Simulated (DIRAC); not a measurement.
# HF/dyall-cv2z (X2C-SO, amfi charge 0, uncontracted yes) run of AlAt

We compute a point of an energy scan of AlAt. 

The results are computed with DIRAC 26.1 (patched).

8 further runs of the same task are left out: 8 set aside as unsound or not needed.

## Step 1: The molecule

AlAt: 2 atoms, total charge 0, spin state singlet.

Bond lengths: Al1–At2 2.704 Å.

## Step 2: A point of an energy scan at HF/dyall-cv2z (X2C-SO, amfi charge 0, uncontracted yes)

The input, AlAt.xyz:

```xyz
2

Al      0.00000000      0.00000000      0.00000000
At      0.00000000      0.00000000      2.70374247
```

The input, run.inp:

```
# Kramers-restricted calculation
**DIRAC
.TITLE
 AlAt
.WAVE FUNCTION
**HAMILTONIAN
.X2C
**INTEGRALS
*READIN
.UNCONTRACT
**WAVE FUNCTION
.SCF
**MOLECULE
*BASIS
.DEFAULT
dyall.cv2z
*END OF
```

Run with:

```bash
$ pam --inp=run.inp --mol=AlAt.xyz --noarch --mw=163 --aw=368
```

Log:

```text
[...]
It.    1    -14219.04751758      0.00D+00  0.00D+00  0.00D+00               0.11787391s   Atom. scrpot
[...]
It.   17    -23142.05707975     -1.78D-10 -6.44D-08  8.34D-08   DIIS   9    2.14700000s   LL
[...]
* Convergence after   17 iterations.
[...]
                                   TOTAL ENERGY
                                   ------------
   Charge of molecule : 0
   Electronic energy                        :    -23358.327979854479
   Other contributions to the total energy
   Nuclear repulsion energy                 :       216.270900109477
[...]
   Total energy                             :    -23142.057079745002
[...]
  * Closed shell, f = 1.0000
   -3536.712136028  ( 2)       -646.980118336  ( 2)       -621.331360434  ( 2)       -525.748771972  ( 2)       -160.605213038  ( 2)
    -148.993447595  ( 2)       -127.185355268  ( 2)       -108.436556287  ( 2)       -103.867375781  ( 2)        -58.650160099  ( 2)
     -39.307232372  ( 2)        -34.166928635  ( 2)        -28.648817160  ( 2)        -20.295074553  ( 2)        -19.250534479  ( 2)
      -8.294099727  ( 2)         -8.046351731  ( 2)         -7.762996055  ( 2)         -5.844179573  ( 2)         -4.957009705  ( 2)
[...]
  * Closed shell, f = 1.0000
    -525.748718569  ( 2)       -127.185006904  ( 2)       -108.436173816  ( 2)       -103.867194076  ( 2)        -28.647986382  ( 2)
     -20.294050429  ( 2)        -19.250079769  ( 2)         -8.293608283  ( 2)         -8.046072746  ( 2)         -4.717593078  ( 2)
      -3.239490811  ( 2)         -1.868456764  ( 2)         -1.715624004  ( 2)         -0.309332454  ( 2)
  * Virtual eigenvalues, f = 0.0000
[...]
  * Closed shell, f = 1.0000
    -103.866854084  ( 2)        -19.249184928  ( 2)         -8.292639522  ( 2)         -8.045521839  ( 2)         -1.712566588  ( 2)
  * Virtual eigenvalues, f = 0.0000
       0.394306721  ( 2)          0.592069654  ( 2)          1.441134847  ( 2)          1.451293768  ( 2)          1.986230290  ( 2)
       2.812883162  ( 2)          4.903980320  ( 2)          4.960553283  ( 2)          9.975907422  ( 2)         10.178665912  ( 2)
[...]
  * Closed shell, f = 1.0000
      -8.044704694  ( 2)
  * Virtual eigenvalues, f = 0.0000
       1.454606080  ( 2)          4.963119203  ( 2)         14.966117934  ( 2)         40.560419366  ( 2)        103.336827596  ( 2)
     259.799140090  ( 2)        677.070587558  ( 2)       2003.865127022  ( 2)
[...]
* HOMO - LUMO gap:
    E(LUMO) :     0.02332374 au (symmetry E1 )
  - E(HOMO) :    -0.29451976 au (symmetry E1 )
  ------------------------------------------
    gap     :     0.31784350 au
[...]
```

Run time: 44 s. Hardware: 1 thread of Arm Neoverse V1, shared host; peak memory 0.25 GiB.

## Step 3: What came out

At HF/dyall-cv2z (X2C-SO, amfi charge 0, uncontracted yes):

| quantity | value |
| --- | --- |
| total energy | -23142.05708 Eh |
| HOMO energy | -8.01 eV |
| LUMO energy | 0.63 eV |
| HOMO–LUMO gap | 8.65 eV |
